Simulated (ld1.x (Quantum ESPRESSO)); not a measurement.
# Probing ld1.x with odd inputs (Cr, TM)

Aim: generate and test a potential, then make single odd or senseless changes to its input and see how the program answers each.

Program: ld1.x (Quantum ESPRESSO) 7.5. Reference atom: PBE, scalar-relativistic, spherical and spin-unpolarised. All values are calculated.

11 further runs of the same task are left out: 6 that didn't finish, 5 set aside as unsound or not needed.

## 1. Settings

The settings as typed:

- element: chromium (Cr, Z = 24)
- type: norm-conserving Troullier–Martins (Kleinman–Bylander form)
- frozen core: [Ar]
- valence charge: 6
- reference configuration: 3d3 4s0 4p0 (charge +3)
- partial waves: 4s (bound, empty): rc 1.60 bohr; 4p (bound, empty): rc 2.50 bohr; 3d (bound): rc 1.60 bohr
- local potential: the d channel
- core correction: a·sin(br)/r model core inside 1.10 bohr

## 2. The unchanged input

File Cr.in:

```
 &input
   title='Cr', zed=24., rel=1, dft='PBE', iswitch=3,
   config='[Ar] 3d3 4s0 4p0',
   nld=3, rlderiv=2.70, eminld=-5.0, emaxld=5.0, deld=0.02
 /
 &inputp
   pseudotype=2, tm=.true., lloc=2,
   nlcc=.true., rcore=1.10,
   file_pseudopw='Cr.UPF', file_wfcaegen='ae.wfc', file_wfcncgen='nc.wfc', file_beta='beta', file_chi='chi'
 /
3
4S  1  0   0.00   0.00  1.60  1.60  0.0
4P  2  1   0.00   0.00  2.50  2.50  0.0
3D  3  2   3.00   0.00  1.60  1.60  0.0
 &test
   configts(1)='3d3 4s0 4p0'
 /
```

The run is started by

```console
ld1.x < Cr.in > Cr.out
```

Output in Cr.out (without the banner and most projector matrices):

```text
     Program LD1 v.7.5
     --------------------------- All-electron run ----------------------------

     Cr
     scalar relativistic calculation

     atomic number is 24.00
     dft =PBE   lsd =0 sic =0 latt =0  beta=0.20 tr2=1.0E-14
     Exchange-correlation= PBE
                           (   1   4   3   4   0   0   0)
     mesh =1183 r(mesh) =  99.18097 a.u. xmin = -7.00 dx = 0.01250
     1 Ry =  13.60569312 eV, c = 137.03599908

     n l     nl                  e(Ry)          e(Ha)          e(eV)
     1 0     1S 1( 2.00)      -435.1553      -217.5777     -5920.5897
     2 0     2S 1( 2.00)       -52.0102       -26.0051      -707.6343
     2 1     2P 1( 6.00)       -44.1806       -22.0903      -601.1072
     3 0     3S 1( 2.00)        -8.2842        -4.1421      -112.7127
     3 1     3P 1( 6.00)        -6.1549        -3.0775       -83.7420
     3 2     3D 1( 3.00)        -2.8753        -1.4377       -39.1208
     4 0     4S 1( 0.00)        -2.1308        -1.0654       -28.9915
     4 1     4P 1( 0.00)        -1.6650        -0.8325       -22.6541

     final scf error:  7.3E-15 reached in  20 iterations

     Etot =   -2097.111372 Ry,   -1048.555686 Ha,  -28532.653769 eV

     Ekin =    2118.531115 Ry,    1059.265558 Ha,   28824.084223 eV
     Encl =   -4944.291719 Ry,   -2472.145859 Ha,  -67270.515838 eV
     Eh   =     823.731487 Ry,     411.865743 Ha,   11207.437824 eV
     Exc  =     -95.082255 Ry,     -47.541127 Ha,   -1293.659979 eV

     normalization and overlap integrals

     s(1S/1S) =  1.000000  <r> =   0.0636  <r2> =    0.0054  r(max) =   0.0417
     s(2S/2S) =  1.000000  <r> =   0.2931  <r2> =    0.1015  r(max) =   0.2428
     s(2P/2P) =  1.000000  <r> =   0.2599  <r2> =    0.0831  r(max) =   0.1988
     s(3S/3S) =  1.000000  <r> =   0.8879  <r2> =    0.9074  r(max) =   0.7764
     s(3P/3P) =  1.000000  <r> =   0.9381  <r2> =    1.0318  r(max) =   0.7862
     s(3D/3D) =  1.000000  <r> =   1.1076  <r2> =    1.5322  r(max) =   0.7961
     s(4S/4S) =  1.000000  <r> =   2.4212  <r2> =    6.5953  r(max) =   2.1912
     s(4P/4P) =  1.000000  <r> =   2.7504  <r2> =    8.5421  r(max) =   2.4829

     ------------------------ End of All-electron run ------------------------

     --------------------- Generating NC pseudopotential ---------------------

      Generating local pot.: lloc=2, matching radius rcloc =   1.6000

      Computing core charge for nlcc:

       r > 1.10 : true rho core
       r < 1.10 : rho core = a sin(br)/r    a=  10.30  b=   2.28

      Integrated core pseudo-charge :   7.38

      Wfc   4S  rcut= 1.603  Using Troullier-Martins method

      Wfc   4P  rcut= 2.514  Using Troullier-Martins method

     ------------------- End of pseudopotential generation -------------------

     [... the all-electron block is printed once more ...]


     Computing logarithmic derivative in   2.69316
     Computing logarithmic derivative in   2.69316
     Computing the partial wave expansion
     R is outside the sphere for l=    0 j= 0.00
     R is outside the sphere for l=    1 j= 0.00
       no projector for channel:   2

     ---------------------- Testing the pseudopotential ----------------------

     Cr
     scalar relativistic calculation

     atomic number is 24.00   valence charge is  6.00
     dft =PBE   lsd =0 sic =0 latt =0  beta=0.20 tr2=1.0E-14
     mesh =1183 r(mesh) =  99.18097 xmin = -7.00 dx = 0.01250

     n l     nl             e AE (Ry)        e PS (Ry)    De AE-PS (Ry)
     3 2     3D   1( 3.00)       -2.87533       -2.87533        0.00001
     1 0     4S   1( 0.00)       -2.13084       -2.13083       -0.00001
     2 1     4P   1( 0.00)       -1.66504       -1.66504        0.00000

     eps = 2.9E-15  iter = 10

     Etot =   -2097.111372 Ry,   -1048.555686 Ha,  -28532.653769 eV
     Etotps =   -26.314633 Ry,     -13.157317 Ha,    -358.028826 eV

     Ekin =      30.774842 Ry,      15.387421 Ha,     418.713061 eV
     Encl =     -48.459098 Ry,     -24.229549 Ha,    -659.319614 eV
     Ehrt =       7.239610 Ry,       3.619805 Ha,      98.499911 eV
     Ecxc =     -15.869988 Ry,      -7.934994 Ha,    -215.922183 eV
     (Ecc =     -10.700399 Ry,      -5.350200 Ha,    -145.586350 eV)

     ---------------------- End of pseudopotential test ----------------------
```

It took 2.5 s on 1 thread, shared host. (Generation and the later configuration tests together.)

Partial waves on a coarse radial grid (AE all-electron, PS pseudo):

```
r (bohr)   3d AE   3d PS
   0.125  0.0899  0.0178
   0.250  0.3394  0.1269
   0.375  0.5932  0.3537
   0.500  0.7787  0.6386
   0.625  0.8875  0.8804
   0.750  0.9300  1.0088
   0.875  0.9245  1.0202
   1.000  0.8881  0.9574
   1.125  0.8335  0.8680
   1.250  0.7695  0.7805
   1.375  0.7017  0.7035
   1.500  0.6340  0.6341
   1.625  0.5686  0.5686
   1.750  0.5070  0.5070
   1.875  0.4498  0.4498
   2.000  0.3973  0.3973
   2.125  0.3495  0.3495
   2.250  0.3064  0.3064
   2.375  0.2678  0.2678
   2.500  0.2333  0.2333
   2.625  0.2026  0.2026
   2.750  0.1754  0.1754
   2.875  0.1515  0.1515
   3.000  0.1305  0.1305
   3.125  0.1122  0.1122
   3.250  0.0962  0.0962
```

## 3. Testing the new file in other configurations

File Cr.test.in:

```
 &input
   title='Cr', zed=24., rel=1, dft='PBE', iswitch=2,
   config='[Ar] 3d3 4s0 4p0'
 /
 &test
   file_pseudo='Cr.UPF', nconf=8,
   configts(1)='3d3 4s0 4p0',
   configts(2)='3d5 4s1 4p0',
   configts(3)='3d5 4s0 4p0',
   configts(4)='3d4 4s0 4p0',
   configts(5)='3d4 4s1 4p1',
   configts(6)='3d6 4s0 4p0',
   configts(7)='3d4 4s1 4p0',
   configts(8)='3d5 4s0 4p1'
 /
```

The run is started by

```console
ld1.x < Cr.test.in > Cr.test.out
```

Cr.test.out, the pseudopotential blocks, each with the warnings that came before it:

```text
     ---------------------- Testing the pseudopotential ----------------------

     Cr
     scalar relativistic calculation

     atomic number is 24.00   valence charge is  6.00
     dft =PBE   lsd =0 sic =0 latt =0  beta=0.20 tr2=1.0E-14
     mesh =1183 r(mesh) =  99.18097 xmin = -7.00 dx = 0.01250

     n l     nl             e AE (Ry)        e PS (Ry)    De AE-PS (Ry)
     3 2     3D   1( 3.00)       -2.87533       -2.87533        0.00001
     1 0     4S   1( 0.00)       -2.13084       -2.13083       -0.00001
     2 1     4P   1( 0.00)       -1.66504       -1.66504        0.00000

     eps = 2.9E-15  iter = 10

     Etot =   -2097.111372 Ry,   -1048.555686 Ha,  -28532.653769 eV
     Etotps =   -26.314633 Ry,     -13.157317 Ha,    -358.028826 eV

     Ekin =      30.774842 Ry,      15.387421 Ha,     418.713061 eV
     Encl =     -48.459098 Ry,     -24.229549 Ha,    -659.319614 eV
     Ehrt =       7.239610 Ry,       3.619805 Ha,      98.499911 eV
     Ecxc =     -15.869988 Ry,      -7.934994 Ha,    -215.922183 eV
     (Ecc =     -10.700399 Ry,      -5.350200 Ha,    -145.586350 eV)

     ---------------------- End of pseudopotential test ----------------------

     ---------------------- Testing the pseudopotential ----------------------

     Cr
     scalar relativistic calculation

     atomic number is 24.00   valence charge is  6.00
     dft =PBE   lsd =0 sic =0 latt =0  beta=0.20 tr2=1.0E-14
     mesh =1183 r(mesh) =  99.18097 xmin = -7.00 dx = 0.01250

     n l     nl             e AE (Ry)        e PS (Ry)    De AE-PS (Ry)
     3 2     3D   1( 5.00)       -0.21409       -0.19486       -0.01924  !
     1 0     4S   1( 1.00)       -0.29450       -0.30708        0.01258  !
     2 1     4P   1( 0.00)       -0.07265       -0.08387        0.01122  !

     eps = 5.4E-15  iter = 29

     Etot =   -2101.058399 Ry,   -1050.529200 Ha,  -28586.355814 eV
     Etotps =   -30.205447 Ry,     -15.102723 Ha,    -410.966039 eV
     dEtot_ae =      -3.947027 Ry
     dEtot_ps =      -3.890813 Ry,   Delta E=      -0.056214 Ry

     Ekin =      37.854240 Ry,      18.927120 Ha,     515.033171 eV
     Encl =     -69.211775 Ry,     -34.605887 Ha,    -941.674167 eV
     Ehrt =      18.835508 Ry,       9.417754 Ha,     256.270138 eV
     Ecxc =     -18.153006 Ry,      -9.076503 Ha,    -246.984223 eV
     (Ecc =     -10.700399 Ry,      -5.350200 Ha,    -145.586350 eV)
     Epseu=       0.469586 Ry,       0.234793 Ha,       6.389042 eV

     ---------------------- End of pseudopotential test ----------------------

     ---------------------- Testing the pseudopotential ----------------------

     Cr
     scalar relativistic calculation

     atomic number is 24.00   valence charge is  6.00
     dft =PBE   lsd =0 sic =0 latt =0  beta=0.20 tr2=1.0E-14
     mesh =1183 r(mesh) =  99.18097 xmin = -7.00 dx = 0.01250

     n l     nl             e AE (Ry)        e PS (Ry)    De AE-PS (Ry)
     3 2     3D   1( 5.00)       -0.72577       -0.69266       -0.03311  !
     1 0     4S   1( 0.00)       -0.73147       -0.74230        0.01083  !
     2 1     4P   1( 0.00)       -0.44104       -0.45902        0.01798  !

     eps = 7.3E-16  iter = 16

     Etot =   -2100.551196 Ry,   -1050.275598 Ha,  -28579.454958 eV
     Etotps =   -29.685921 Ry,     -14.842961 Ha,    -403.897535 eV
     dEtot_ae =      -3.439824 Ry
     dEtot_ps =      -3.371288 Ry,   Delta E=      -0.068536 Ry

     Ekin =      38.876210 Ry,      19.438105 Ha,     528.937781 eV
     Encl =     -66.642470 Ry,     -33.321235 Ha,    -906.717001 eV
     Ehrt =      16.040827 Ry,       8.020414 Ha,     218.246572 eV
     Ecxc =     -17.960488 Ry,      -8.980244 Ha,    -244.364887 eV
     (Ecc =     -10.700399 Ry,      -5.350200 Ha,    -145.586350 eV)

     ---------------------- End of pseudopotential test ----------------------

     ---------------------- Testing the pseudopotential ----------------------

     Cr
     scalar relativistic calculation

     atomic number is 24.00   valence charge is  6.00
     dft =PBE   lsd =0 sic =0 latt =0  beta=0.20 tr2=1.0E-14
     mesh =1183 r(mesh) =  99.18097 xmin = -7.00 dx = 0.01250

     n l     nl             e AE (Ry)        e PS (Ry)    De AE-PS (Ry)
     3 2     3D   1( 4.00)       -1.67988       -1.63634       -0.04354  !
     1 0     4S   1( 0.00)       -1.37009       -1.36778       -0.00231
     2 1     4P   1( 0.00)       -0.98872       -0.99835        0.00963  !

     eps = 5.4E-15  iter = 10

     Etot =   -2099.371357 Ry,   -1049.685678 Ha,  -28563.402430 eV
     Etotps =   -28.548550 Ry,     -14.274275 Ha,    -388.422807 eV
     dEtot_ae =      -2.259985 Ry
     dEtot_ps =      -2.233916 Ry,   Delta E=      -0.026068 Ry

     Ekin =      36.180475 Ry,      18.090237 Ha,     492.260437 eV
     Encl =     -59.298292 Ry,     -29.649146 Ha,    -806.794360 eV
     Ehrt =      11.690051 Ry,       5.845026 Ha,     159.051249 eV
     Ecxc =     -17.120784 Ry,      -8.560392 Ha,    -232.940133 eV
     (Ecc =     -10.700399 Ry,      -5.350200 Ha,    -145.586350 eV)

     ---------------------- End of pseudopotential test ----------------------

     ---------------------- Testing the pseudopotential ----------------------

     Cr
     scalar relativistic calculation

     atomic number is 24.00   valence charge is  6.00
     dft =PBE   lsd =0 sic =0 latt =0  beta=0.20 tr2=1.0E-14
     mesh =1183 r(mesh) =  99.18097 xmin = -7.00 dx = 0.01250

     n l     nl             e AE (Ry)        e PS (Ry)    De AE-PS (Ry)
     3 2     3D   1( 4.00)       -0.54691       -0.51338       -0.03353  !
     1 0     4S   1( 1.00)       -0.42770       -0.42725       -0.00044
     2 1     4P   1( 1.00)       -0.15520       -0.15927        0.00407

     eps = 2.1E-15  iter = 19

     Etot =   -2100.800717 Ry,   -1050.400359 Ha,  -28582.849872 eV
     Etotps =   -29.984979 Ry,     -14.992490 Ha,    -407.966429 eV
     dEtot_ae =      -3.689345 Ry
     dEtot_ps =      -3.670346 Ry,   Delta E=      -0.018999 Ry

     Ekin =      35.501697 Ry,      17.750848 Ha,     483.025188 eV
     Encl =     -65.760693 Ry,     -32.880346 Ha,    -894.719803 eV
     Ehrt =      17.213349 Ry,       8.606674 Ha,     234.199540 eV
     Ecxc =     -17.687109 Ry,      -8.843555 Ha,    -240.645380 eV
     (Ecc =     -10.700399 Ry,      -5.350200 Ha,    -145.586350 eV)
     Epseu=       0.747777 Ry,       0.373889 Ha,      10.174026 eV

     ---------------------- End of pseudopotential test ----------------------

     Warning: convergence not achieved
     Warning: n=1, l=0 expected 0 nodes, found 2
     Warning: n=2, l=1 expected 0 nodes, found 2
     Warning: n=3, l=2 expected 0 nodes, found 1
     ---------------------- Testing the pseudopotential ----------------------

     Cr
     scalar relativistic calculation

     atomic number is 24.00   valence charge is  6.00
     dft =PBE   lsd =0 sic =0 latt =0  beta=0.20 tr2=1.0E-14
     mesh =1183 r(mesh) =  99.18097 xmin = -7.00 dx = 0.01250

     n l     nl             e AE (Ry)        e PS (Ry)    De AE-PS (Ry)
     3 2     3D   1( 6.00)       -0.09794       -0.00000       -0.09794  !
     1 0     4S   1( 0.00)       -0.26129       -0.26129        0.00000
     2 1     4P   1( 0.00)       -0.06238       -0.06238        0.00000

     eps = 1.2E-02  iter =201

     Etot =   -2100.931120 Ry,   -1050.465560 Ha,  -28584.624093 eV
     Etotps =   -18.435837 Ry,      -9.217918 Ha,    -250.832336 eV
     dEtot_ae =      -3.819748 Ry
     dEtot_ps =       7.878797 Ry,   Delta E=     -11.698545 Ry

     Ekin =      12.469223 Ry,       6.234611 Ha,     169.652415 eV
     Encl =     -25.536872 Ry,     -12.768436 Ha,    -347.446840 eV
     Ehrt =       8.310953 Ry,       4.155477 Ha,     113.076279 eV
     Ecxc =     -13.679141 Ry,      -6.839570 Ha,    -186.114190 eV
     (Ecc =     -10.700399 Ry,      -5.350200 Ha,    -145.586350 eV)

     ---------------------- End of pseudopotential test ----------------------

     ---------------------- Testing the pseudopotential ----------------------

     Cr
     scalar relativistic calculation

     atomic number is 24.00   valence charge is  6.00
     dft =PBE   lsd =0 sic =0 latt =0  beta=0.20 tr2=1.0E-14
     mesh =1183 r(mesh) =  99.18097 xmin = -7.00 dx = 0.01250

     n l     nl             e AE (Ry)        e PS (Ry)    De AE-PS (Ry)
     3 2     3D   1( 4.00)       -1.01463       -0.97923       -0.03540  !
     1 0     4S   1( 1.00)       -0.83821       -0.84046        0.00225
     2 1     4P   1( 0.00)       -0.51648       -0.52607        0.00959  !

     eps = 3.3E-15  iter = 13

     Etot =   -2100.471365 Ry,   -1050.235683 Ha,  -28578.368807 eV
     Etotps =   -29.648688 Ry,     -14.824344 Ha,    -403.390950 eV
     dEtot_ae =      -3.359993 Ry
     dEtot_ps =      -3.334055 Ry,   Delta E=      -0.025939 Ry

     Ekin =      35.598119 Ry,      17.799060 Ha,     484.337087 eV
     Encl =     -63.205158 Ry,     -31.602579 Ha,    -859.949988 eV
     Ehrt =      14.674089 Ry,       7.337045 Ha,     199.651157 eV
     Ecxc =     -17.447895 Ry,      -8.723948 Ha,    -237.390707 eV
     (Ecc =     -10.700399 Ry,      -5.350200 Ha,    -145.586350 eV)
     Epseu=       0.732157 Ry,       0.366078 Ha,       9.961500 eV

     ---------------------- End of pseudopotential test ----------------------

     ---------------------- Testing the pseudopotential ----------------------

     Cr
     scalar relativistic calculation

     atomic number is 24.00   valence charge is  6.00
     dft =PBE   lsd =0 sic =0 latt =0  beta=0.20 tr2=1.0E-14
     mesh =1183 r(mesh) =  99.18097 xmin = -7.00 dx = 0.01250

     n l     nl             e AE (Ry)        e PS (Ry)    De AE-PS (Ry)
     3 2     3D   1( 5.00)       -0.31390       -0.28177       -0.03213  !
     1 0     4S   1( 0.00)       -0.36372       -0.36895        0.00523  !
     2 1     4P   1( 1.00)       -0.12692       -0.13365        0.00673  !

     eps = 2.4E-15  iter = 24

     Etot =   -2100.829013 Ry,   -1050.414507 Ha,  -28583.234856 eV
     Etotps =   -29.976084 Ry,     -14.988042 Ha,    -407.845398 eV
     dEtot_ae =      -3.717641 Ry
     dEtot_ps =      -3.661451 Ry,   Delta E=      -0.056191 Ry

     Ekin =      38.467415 Ry,      19.233708 Ha,     523.375845 eV
     Encl =     -68.754996 Ry,     -34.377498 Ha,    -935.459378 eV
     Ehrt =      18.317304 Ry,       9.158652 Ha,     249.219610 eV
     Ecxc =     -18.110806 Ry,      -9.055403 Ha,    -246.410071 eV
     (Ecc =     -10.700399 Ry,      -5.350200 Ha,    -145.586350 eV)
     Epseu=       0.105000 Ry,       0.052500 Ha,       1.428596 eV

     ---------------------- End of pseudopotential test ----------------------
```

1 test gave no usable energy difference (3d6 4s0 4p0).

Energies count from the reference configuration 3d3 4s0 4p0; the error is all-electron less pseudo.

```tsv
valence configuration	charge	ΔE all-electron (eV)	error AE − PS (meV)
3d5 4s1 4p0	0	-53.702	-765
3d5 4s0 4p0	+1	-46.801	-932
3d4 4s0 4p0	+2	-30.749	-355
3d4 4s1 4p1	0	-50.196	-258
3d4 4s1 4p0	+1	-45.715	-353
3d5 4s0 4p1	0	-50.581	-765
```

## 4. Scattering by logarithmic derivatives

Taken from the files of the generation run. The phase is arctan(r·u′/u) with u = r·R, unwrapped, with energies in Ry. A pole is an energy at which the radial function vanishes at the test radius. The pseudo phase is shifted by a multiple of π to meet the all-electron one at the reference energy. Levels narrower than the energy grid can be missing from the poles. The last column is the largest difference on the grid between −1 and +1 Ry.

| channel | radius (bohr) | reference (Ry) | poles AE | poles PS | window around the reference with phases within 0.05 rad (Ry) | largest difference near zero (rad) |
| --- | --- | --- | --- | --- | --- | --- |
| s | 2.69 | -2.13 | -0.64 | -0.71, 2.58 | below 0.3 | 0.251 |
| p | 2.69 | -1.67 | 0.29 | 0.17 | below 1.4 | 0.030 |
| d | 2.69 | -2.88 | -2.79, 1.79 | -2.79, 2.19 | below -1.1 | 0.215 |

Phases (rad) along the scan:

```
E (Ry)    s AE    s PS    p AE    p PS
 -5.00   1.322   1.321   1.349   1.344
 -4.48   1.286   1.284   1.322   1.318
 -3.96   1.228   1.226   1.286   1.282
 -3.44   1.121   1.118   1.230   1.226
 -2.92   0.853   0.848   1.131   1.127
 -2.40  -0.141  -0.144   0.909   0.904
 -1.88  -1.148  -1.149   0.184   0.182
 -1.36  -1.424  -1.428  -0.949  -0.951
 -0.84  -1.540  -1.550  -1.332  -1.338
 -0.32  -1.611  -1.631  -1.479  -1.488
  0.20  -1.668  -1.711  -1.560  -1.575
  0.72  -1.725  -1.847  -1.619  -1.642
  1.24  -1.796  -2.529  -1.671  -1.710
  1.76  -1.909  -4.416  -1.727  -1.804
  2.28  -2.147  -4.654  -1.802  -1.993
  2.80  -2.878  -4.746  -1.930  -2.685
  3.32  -3.961  -4.816  -2.236  -4.059
  3.84  -4.343  -4.895  -3.228  -4.430
  4.36  -4.490  -5.020  -4.136  -4.556
  4.88  -4.567  -5.318  -4.410  -4.622
```

## 5. Plane-wave convergence, by spherical Bessel functions

This step uses the generator's waves and projectors in a separate script. Basis: spherical Bessel functions vanishing at 20 bohr, q² up to the cutoff; potential fixed at the reference.

All-electron valence levels (Ry): 4s -2.1308, 4p -1.6650, 3d -2.8753. The lowest levels of each channel (Ry) by cutoff; the last column sums, over occupied levels, occupation times the distance from the level at 400 Ry. A positive value at high cutoff is not a bound level.

```
cutoff (Ry)     s #1     s #2     p #1     p #2     d #1     f #1  Σ f·Δε (mRy)
          8  -2.4072  -0.9861  -1.6626  -0.7812  -1.4084  -0.6324        4400.7
         12  -2.9040  -1.2680  -1.6650  -0.7919  -1.5102  -0.6345        4095.4
         18  -5.2357  -1.9946  -2.3571  -1.6646  -1.6672  -0.6353        3624.5
         25  -7.0366  -2.1017  -4.3209  -1.6650  -1.8562  -0.6358        3057.4
         35  -8.4066  -2.1275  -5.8141  -1.6650  -2.2569  -0.6361        1855.1
         50  -8.8975  -2.1280  -6.6609  -1.6650  -2.7086  -0.6365         500.3
         60  -8.9652  -2.1281  -6.8586  -1.6650  -2.8130  -0.6366         186.9
         80  -9.0067  -2.1294  -6.9595  -1.6650  -2.8697  -0.6367          16.8
         90  -9.0100  -2.1300  -6.9626  -1.6650  -2.8744  -0.6367           2.6
        100  -9.0101  -2.1301  -6.9629  -1.6650  -2.8751  -0.6367           0.8
        120  -9.0130  -2.1303  -6.9635  -1.6650  -2.8751  -0.6367           0.6
        400  -9.0172  -2.1308  -6.9644  -1.6650  -2.8753  -0.6367           0.0
```

The sum stays within 10 mRy from 90 Ry and within 1 mRy from 100 Ry. The sum leaves out empty levels, which can need more. Ghost test: ghost states, bound below the all-electron valence or empty levels of the same l: s at -122.7 eV, p at -94.8 eV.

(Part 1 of 2 ends here.)
